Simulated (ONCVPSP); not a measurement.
# Pseudopotential generation for Si: ONCV, PBEsol

Task: generate the file, and judge it by its errors in other configurations, its logarithmic derivatives, its ghosts and its cutoff.

Method: ONCVPSP 4.0.1.1 (patched build), PBEsol, scalar-relativistic.

## (1) Starting point

The settings as typed:

```
element                 : silicon (Si, Z = 14)
type                    : optimised norm-conserving Vanderbilt (ONCV)
frozen core             : [Ne]
valence charge          : 4
reference configuration : 3s2 3p2
partial waves           : 3s: rc 1.90 bohr, ncon 4, nbas 8, qcut 4.2 1/bohr, 2 projectors, debl 1.9 Ha; 3p: rc 1.70 bohr, ncon 5, nbas 10, qcut 5.2 1/bohr, 2 projectors, debl 0.7 Ha; d scattering state at 0.14 Ha: rc 1.75 bohr, ncon 4, nbas 7, qcut 4.6 1/bohr, 3 projectors, debl 0.5 Ha
local potential         : polynomial inside 1.10 bohr (lpopt 5, dvloc0 2 Ha)
core correction         : Teter function, fcfact 5.75, rcfact 1.65
```

## (2) Generating the potential

Si.dat

```
# ATOM AND REFERENCE CONFIGURATION
# atsym  z   nc   nv     iexc    psfile
  Si 14.00    3    2  -116133      upf
#
#   n    l    f
    1    0    2.00
    2    0    2.00
    2    1    6.00
    3    0    2.00
    3    1    2.00
#
# PSEUDOPOTENTIAL AND OPTIMIZATION
# lmax
    2
#
#   l,   rc,      ep,       ncon, nbas, qcut
    0    1.90    0.00    4    8    4.20
    1    1.70    0.00    5   10    5.20
    2    1.75    0.14    4    7    4.60
#
# LOCAL POTENTIAL
# lloc, lpopt,  rc(5),   dvloc0
    4    5    1.10    2.00
#
# VANDERBILT-KLEINMAN-BYLANDER PROJECTORs
# l, nproj, debl
    0    2    1.90
    1    2    0.70
    2    3    0.50
#
# MODEL CORE CHARGE
# icmod, fcfact, rcfact
    3    5.75    1.65
#
# LOG DERIVATIVE ANALYSIS
# epsh1, epsh2, depsh
   -2.00    5.00    0.02
#
# OUTPUT GRID
# rlmax, drl
    6.00    0.01
#
# TEST CONFIGURATIONS
# ncnf
    4
# nvcnf
#   n    l    f
    2
    3    0    2.00
    3    1    1.00
#
    2
    3    0    2.00
    3    1    0.00
#
    2
    3    0    1.00
    3    1    0.00
#
    2
    3    0    0.00
    3    1    4.00
#
```

On the command line:

```sh
$ oncvpsp.x < Si.dat > Si.out
```

The output, Si.out (without the consistency checks and plot data):

```text
ONCVPSP  (Optimized Norm-Conservinng Vanderbilt PSeudopotential)
scalar-relativistic version 4.0.1.1, modified

#   n    l    f        energy (Ha)
    1    0    2.00    -6.5499530E+01
    2    0    2.00    -5.1128559E+00
    2    1    6.00    -3.5067963E+00
    3    0    2.00    -3.9574212E-01
    3    1    2.00    -1.4909905E-01

Reference configufation results
  iterations    28
  all-electron total energy (Ha)   -2.89298588D+02

Begin loop to  construct optimized pseudo wave functions
and semi-local pseudopoentials for all angular momenta

   Wellstate for l =  0  n =  5
     eigenvalue =   1.5043
     asymptotic potential =   2.0043
     half-point radius =  4.4387

Calculating optimized projector #   1

 for l=   0

    Fraction of norm inside rc  0.428703
    Optimizing pswf for qcut=   4.21 a_B^-1,  ecut=   8.86 Ha
    Residual kinetic energy error=  2.05D-04 Ha

    Energy error per electron        Cutoff
         Ha          eV             Ha
         0.01000     0.27211        4.85
         0.00100     0.02721        7.24
         0.00010     0.00272       13.00
         0.00001     0.00027       42.97

Calculating optimized projector #   2

 for l=   0

    Fraction of norm inside rc  0.111861
    Optimizing pswf for qcut=   4.21 a_B^-1,  ecut=   8.86 Ha
    Residual kinetic energy error=  8.84D-04 Ha

    Energy error per electron        Cutoff
         Ha          eV             Ha
         0.01000     0.27211        6.22
         0.00100     0.02721        8.81
         0.00010     0.00272       17.08
         0.00001     0.00027       40.99

   Wellstate for l =  1  n =  4
     eigenvalue =   0.5509
     asymptotic potential =   1.0509
     half-point radius =  4.9227

Calculating optimized projector #   1

 for l=   1

    Fraction of norm inside rc  0.172699
    Optimizing pswf for qcut=   5.21 a_B^-1,  ecut=  13.56 Ha
    Residual kinetic energy error=  8.17D-05 Ha

    Energy error per electron        Cutoff
         Ha          eV             Ha
         0.01000     0.27211        2.08
         0.00100     0.02721        3.15
         0.00010     0.00272        9.13
         0.00001     0.00027      103.09

Calculating optimized projector #   2

 for l=   1

    Fraction of norm inside rc  0.153140
    Optimizing pswf for qcut=   5.21 a_B^-1,  ecut=  13.56 Ha
    Residual kinetic energy error=  1.95D-03 Ha

    Energy error per electron        Cutoff
         Ha          eV             Ha
         0.01000     0.27211        2.77
         0.00100     0.02721       18.90
         0.00010     0.00272      123.51
         0.00001     0.00027      145.66

   Wellstate for l =  2  n =  3
     eigenvalue =   0.1400
     asymptotic potential =   0.6400
     half-point radius =  8.1629

   Wellstate for l =  2  n =  4
     eigenvalue =   0.6400
     asymptotic potential =   1.1400
     half-point radius =  5.9690

   Wellstate for l =  2  n =  5
     eigenvalue =   1.1400
     asymptotic potential =   1.6400
     half-point radius =  6.2473

Calculating optimized projector #   1

 for l=   2

    Fraction of norm inside rc  0.056730
    Optimizing pswf for qcut=   4.60 a_B^-1,  ecut=  10.58 Ha
    Residual kinetic energy error=  7.54D-04 Ha

    Energy error per electron        Cutoff
         Ha          eV             Ha
         0.01000     0.27211        4.75
         0.00100     0.02721        9.93
         0.00010     0.00272       37.00
         0.00001     0.00027       53.48

Calculating optimized projector #   2

 for l=   2

    Fraction of norm inside rc  0.151759
    Optimizing pswf for qcut=   4.60 a_B^-1,  ecut=  10.58 Ha
    Residual kinetic energy error=  3.64D-03 Ha

    Energy error per electron        Cutoff
         Ha          eV             Ha
         0.01000     0.27211        8.40
         0.00100     0.02721       13.21
         0.00010     0.00272       40.94
         0.00001     0.00027       74.33

Calculating optimized projector #   3

 for l=   2

    Fraction of norm inside rc  0.140383
    Optimizing pswf for qcut=   4.60 a_B^-1,  ecut=  10.58 Ha
    Residual kinetic energy error=  7.31D-03 Ha

    Energy error per electron        Cutoff
         Ha          eV             Ha
         0.01000     0.27211        9.87
         0.00100     0.02721       14.76
         0.00010     0.00272       66.05
         0.00001     0.00027       78.42

Construct Vanderbilt / Kleinmman-Bylander projectors

B matrix Hermiticity error, ll=   0
   1   2   -7.6816E-05

  Orthonormal projector coefficients  5.3695E+00  6.2345E-01

B matrix Hermiticity error, ll=   1
   1   2    1.8897E-05

  Orthonormal projector coefficients  3.6379E+01  1.4403E+00

B matrix Hermiticity error, ll=   2
   1   2    4.3087E-06
   1   3   -9.6220E-06
   2   3    9.2503E-06

  Orthonormal projector coefficients -4.6170E+01 -3.3921E+00 -1.2123E+00

Model core correction analysis
  based on d2Exc/dn_idn_j

d2excae - all-electron derivatives

   -3.665995D-02   -2.823324D-02
   -2.823480D-02   -2.737743D-02

d2excps - pseudofunction derivatives with no core correction

   -3.939606D-02   -2.971601D-02
   -2.971883D-02   -2.810005D-02

rms 2nd derivative error    1.761349E-03

rmatch, rhocmatch    1.1982    0.6710

Teter function model core charge with specified parameters

d2excps - pseudofunction derivatives with core correction

   -3.058611D-02   -2.509219D-02
   -2.509172D-02   -2.580412D-02

rms 2nd derivative error    3.844215E-03

Pseudoatom total energy   -3.802863

Diagnostic tests using Vanderbilt-Kleinman-Bylander pseudopotentials
  1 or more projectors used as specified by nproj input data

   l    rcore       rmatch      e in        delta e   norm test  slope test

   0   1.9105873   1.9685968  -0.3957421  -0.0000019   1.0000222   1.0000390
   0   1.9105873   1.9685968   1.5042579   0.0000014   1.0001611   1.0001611

   1   1.7053175   1.7570946  -0.1490990   0.0000014   1.0000187   1.0000128
   1   1.7053175   1.7570946   0.5509009   0.0000059   1.0000880   1.0000880

   2   1.7570946   1.8104438   0.1400000   0.0000059   1.0000379   1.0000379
   2   1.7570946   1.8104438   0.6400000   0.0000079   1.0000535   1.0000535
   2   1.7570946   1.8104438   1.1400000   0.0000077   1.0000768   1.0000768

 Testing for bound ghosts
   n   l    E NL Schr. Eq   E Basis Diag.   E Cutoff

   1   0       -0.395744       -0.392754     71.48

   2   1       -0.149098       -0.118117    171.10

       2                       -1.469766    110.72  WARNING - GHOST(-)

 Testing for highly-localized positive-energy ghosts
       l    <radius>/rc     E Basis Diag.   E Cutoff

       0        0.720960        4.976853     71.48  WARNING - GHOST(+)

Test configuration 0

   n   l     f        eae           eps        diff
   1   0  2.0000  -65.49952994
   2   0  2.0000   -5.11285586
   2   1  6.0000   -3.50679635
   3   0  2.0000   -0.39574212   -0.39574398   -1.85D-06
   3   1  2.0000   -0.14909905   -0.14909765    1.40D-06

    Total energies and differences
      AE_ref= -2.89298588D+02  AE_tst= -2.89298588D+02  dif=  0.00D+00
      PS_ref= -3.80286292D+00  PS_tst= -3.80286292D+00  dif= -3.55D-15
      PSP excitation error=  3.55D-15

Test configuration 1

   n   l     f        eae           eps        diff
   1   0  2.0000  -65.85509005
   2   0  2.0000   -5.46168358
   2   1  6.0000   -3.85617563
   3   0  2.0000   -0.69776342   -0.69799813   -2.35D-04
   3   1  1.0000   -0.42727566   -0.42716373    1.12D-04

    Total energies and differences
      AE_ref= -2.89298588D+02  AE_tst= -2.89015148D+02  dif=  2.83D-01
      PS_ref= -3.80286292D+00  PS_tst= -3.51949254D+00  dif=  2.83D-01
      PSP excitation error=  7.00D-05

Test configuration 2

   n   l     f        eae           eps        diff
   1   0  2.0000  -66.30401442
   2   0  2.0000   -5.89530211
   2   1  6.0000   -4.29091652
   3   0  2.0000   -1.04697095   -1.04964907   -2.68D-03

    Total energies and differences
      AE_ref= -2.89298588D+02  AE_tst= -2.88428498D+02  dif=  8.70D-01
      PS_ref= -3.80286292D+00  PS_tst= -2.93240725D+00  dif=  8.70D-01
      PSP excitation error= -3.65D-04

Test configuration 3

   n   l     f        eae           eps        diff
   1   0  2.0000  -66.88270714
   2   0  2.0000   -6.44913824
   2   1  6.0000   -4.84567748
   3   0  1.0000   -1.44638062   -1.46289972   -1.65D-02

    Total energies and differences
      AE_ref= -2.89298588D+02  AE_tst= -2.87182718D+02  dif=  2.12D+00
      PS_ref= -3.80286292D+00  PS_tst= -1.67836689D+00  dif=  2.12D+00
      PSP excitation error= -8.63D-03

Test configuration 4

   n   l     f        eae           eps        diff
   1   0  2.0000  -65.62018584
   2   0  2.0000   -5.23057822
   2   1  6.0000   -3.62352762
   3   1  4.0000   -0.19006883   -0.19054376   -4.75D-04

    Total energies and differences
      AE_ref= -2.89298588D+02  AE_tst= -2.88793779D+02  dif=  5.05D-01
      PS_ref= -3.80286292D+00  PS_tst= -3.29685657D+00  dif=  5.06D-01
      PSP excitation error= -1.20D-03
```

Run time: 3 s. Hardware: 1 thread of Intel Xeon 6975P-C, shared host.

Partial waves on a coarse radial grid (AE all-electron, PS pseudo):

```
r (bohr)    3p AE   3p PS    3s AE   3s PS
   0.095  -0.0946  0.0036   0.1330  0.0171
   0.190  -0.2060  0.0139  -0.1063  0.0362
   0.285  -0.2564  0.0303  -0.2834  0.0590
   0.380  -0.2486  0.0527  -0.3388  0.0875
   0.475  -0.2009  0.0813  -0.2996  0.1231
   0.570  -0.1298  0.1153  -0.2029  0.1664
   0.665  -0.0475  0.1529  -0.0778  0.2168
   0.760   0.0382  0.1933   0.0559  0.2731
   0.855   0.1222  0.2365   0.1856  0.3333
   0.950   0.2012  0.2820   0.3043  0.3955
   1.045   0.2737  0.3276   0.4084  0.4576
   1.140   0.3389  0.3713   0.4967  0.5180
   1.235   0.3966  0.4129   0.5695  0.5745
   1.330   0.4470  0.4531   0.6275  0.6252
   1.425   0.4902  0.4916   0.6718  0.6678
   1.520   0.5263  0.5265   0.7034  0.7005
   1.615   0.5559  0.5559   0.7239  0.7225
   1.710   0.5793  0.5793   0.7346  0.7342
   1.805   0.5972  0.5971   0.7369  0.7369
   1.900   0.6100  0.6099   0.7323  0.7322
   1.995   0.6182  0.6182   0.7217  0.7217
   2.090   0.6225  0.6225   0.7065  0.7065
   2.185   0.6233  0.6232   0.6874  0.6874
   2.280   0.6209  0.6209   0.6655  0.6654
   2.375   0.6160  0.6160   0.6413  0.6413
   2.470   0.6088  0.6088   0.6156  0.6156
```

Densities times 4π (e/bohr³); a dash where the program caps the true core:

```
r (bohr)  pseudo valence  true core  model core
   0.095           0.068          –        3.83
   0.285          0.1084          –       3.612
   0.475           0.193          –       3.211
   0.665          0.3183          –       2.687
   0.855           0.457          –       2.112
   1.045          0.5801      1.783       1.554
   1.235          0.6564     0.5312       1.066
   1.425          0.6772     0.1603      0.6777
   1.615          0.6372     0.0491      0.3959
   1.805          0.5522    0.01517      0.2099
   1.995          0.4538   0.004743      0.0993
   2.185          0.3607   0.001499     0.04073
   2.375          0.2804  0.0004776     0.01378
```

## (3) The configuration tests of the same run

The tests as a table, with energies relative to 3s2 3p2.

| valence configuration | charge | ΔE all-electron (eV) | error AE − PS (meV) |
| --- | --- | --- | --- |
| 3s2 3p1 | +1 | 7.713 | +1.9 |
| 3s2 3p0 | +2 | 23.676 | -9.9 |
| 3s1 3p0 | +3 | 57.576 | -235 |
| 3s0 3p4 | 0 | 13.736 | -33 |

## (4) Does it scatter like the atom?

Taken from the files of the generation run. The phase is arctan(r·R′/R) of the radial function R, unwrapped, with energies in Ha. A pole is an energy at which the radial function vanishes at the test radius. The pseudo phase is shifted by a multiple of π to meet the all-electron one at the reference energy. Levels narrower than the energy grid can be missing from the poles. The last column is the largest difference on the grid between −0.5 and +0.5 Ha.

| channel | radius (bohr) | reference (Ha) | poles AE | poles PS | window around the reference with phases within 0.05 rad (Ha) | largest difference near zero (rad) |
| --- | --- | --- | --- | --- | --- | --- |
| s | 1.93 | -0.40 | 1.21 | 1.21, 4.88 | below 3.2 | 0.000 |
| p | 1.73 | -0.15 | 2.51 | 2.41 | below 3.1 | 0.000 |
| d | 1.78 | 0.14 | 2.35 | -1.48, 2.35 | -1.5 to 4.4 | 0.000 |

Phases (rad) along the scan:

```
E (Ha)    s AE    s PS    d AE    d PS
 -1.98   1.065   1.063   1.202   4.343
 -1.62   0.919   0.917   1.155   4.297
 -1.26   0.634   0.633   1.090   1.091
 -0.90   0.042   0.041   0.993   0.993
 -0.54  -0.699  -0.699   0.832   0.832
 -0.18  -1.117  -1.117   0.538   0.538
  0.18  -1.321  -1.321  -0.001  -0.001
  0.54  -1.438  -1.438  -0.642  -0.642
  0.90  -1.517  -1.517  -1.051  -1.051
  1.26  -1.579  -1.579  -1.271  -1.271
  1.62  -1.633  -1.633  -1.404  -1.404
  1.98  -1.688  -1.688  -1.496  -1.496
  2.34  -1.751  -1.752  -1.569  -1.569
  2.70  -1.835  -1.841  -1.636  -1.636
  3.06  -1.970  -1.995  -1.708  -1.707
  3.42  -2.238  -2.368  -1.798  -1.796
  3.78  -2.891  -3.435  -1.936  -1.931
  4.14  -3.778  -4.232  -2.210  -2.192
  4.50  -4.198  -4.517  -2.891  -2.821
  4.86  -4.379  -4.703  -3.802  -3.726
```

## (5) Plane-wave cutoff and ghosts

Read off the output, the cutoffs (Ha) at which the residual kinetic energy of the hardest occupied pseudo-wave falls to 1 and 0.1 mHa per electron: 7.2 Ha and 13 Ha.

The program's own ghost test: GHOST(-) flagged for d at -40.0 eV; GHOST(+) flagged for s at 135.4 eV.

Cutoff (Ha) at which the first wave of each channel reaches a given error (Ha per electron):

```
  error     s      p     d
1.0e-02   4.9    2.1   4.8
3.2e-03   6.1    2.6   7.3
1.0e-03   7.2    3.1   9.9
3.2e-04   8.6    4.3  13.5
1.0e-04  13.0    9.1  37.0
3.2e-05  27.8   61.6  48.2
1.0e-05  43.0  103.1  53.5
```

## (6) Outcome

| quantity | value |
| --- | --- |
| cutoffs for 1 and 0.1 mHa per electron, occupied waves | 7.2 Ha and 13 Ha |
| bound ghosts | d at -39.99 eV |
| GHOST(+) flags | s at 135 eV |
| largest test error (AE − PS) | -235 meV, for 3s1 3p0 |
| largest phase difference near zero energy, channels read | 0.000 rad |
| rms error of d²Exc/dn², without and with the model core | 1.76 and 3.84 mHa |

In words: A bound ghost (d) makes it unfit for use: electrons can fall into a state that the atom doesn't have. By total energies transferability is poor: the largest error is 235 meV on 57.6 eV, for 3s1 3p0. That test lies far up in energy; among those under 40 eV, nearer to bonding, the largest error is 33 meV. It counts as soft on the atom, with 7.2 Ha needed at the looser tolerance. At the looser tolerance the 3s wave is the slowest; 3p needs 3 Ha. That counts occupied waves only; other projectors can need more. Near zero energy the phases of the channels with partial waves agree within 0.001 rad. The pseudo curves have a pole with no partner nearby in the atom's: d at -1.48 Ha. The program also flags highly localised states, GHOST(+) (s). These are tests on the free atom; a crystal test is still owed.
